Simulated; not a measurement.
# CdRh: the cost of one run

Computed with an electronic-structure code (DFT PBEsol, scalar-relativistic, plane waves, PAW, unless a step's input says otherwise).

## Step 1: The system as given

It takes space group Amm2 (No. 38, orthorhombic). Conventional cell: a = 4.760 Å, b = 2.951 Å, c = 5.400 Å, α = 90.00°, β = 90.00°, γ = 90.00°. Cd (site symmetry mm2) is surrounded by 6 Ag at 2.94 to 2.96 Å and 6 Cd at 2.95 to 3.08 Å. Ag (site symmetry mm2) has 6 Cd at 2.94 to 2.96 Å and 6 Ag at 2.95 to 3.08 Å as nearest neighbours.

As a file:

```xyz
2
Lattice="4.7595 0.0000 0.0000 0.0000 1.4754 2.7002 0.0000 -1.4754 2.7002" Properties=species:S:1:pos:R:3 pbc="T T T"
Cd    2.3798    0.0000    3.5673
Ag    0.0000    0.0000    1.8331
```

The structure comes from the Materials Project (structure only).

## Step 2: Substitution of an element, cell strained: Ag → Rh, first probe

What differs from the listed cell: Rh takes all sites of Ag, and lengths are scaled by 0.994 as a first guess of the size; strain xx, yy, zz, yz, xz, xy = +0.1, +0.0, +1.5, +0.0, +0.0, +0.0 %; atoms moved by 0.06 Å root mean square, at most 0.06 Å.

input.yaml reads:

```yaml
crystal:
  lattice:
    - [4.7324514116, 0.0, 0.0]
    - [0.0, 1.4655020688, 2.7237324536]
    - [0.0, -1.4655020688, 2.7237324536]
  atoms:
    - { symbol: Cd, position: [0.5, 0.6716686603, 0.6716686603] }
    - { symbol: Rh, position: [0.0, 0.3283313397, 0.3283313397] }
basis:
  ecutwfc: 420
kpoints:
  mp_grid: { grid: [4, 8, 8] }
hamiltonian:
  xc: pbesol
scf:
  occupations: { method: gaussian, width: 0.1 }
output:
  forces: true
  stress: true
  eigenvalues: true
```

**Question.** How long does this run take on 1 thread of an x86-64 CPU, shared host, and how much memory does it need?

About 2.1 s, with a peak of 0.41 GiB.
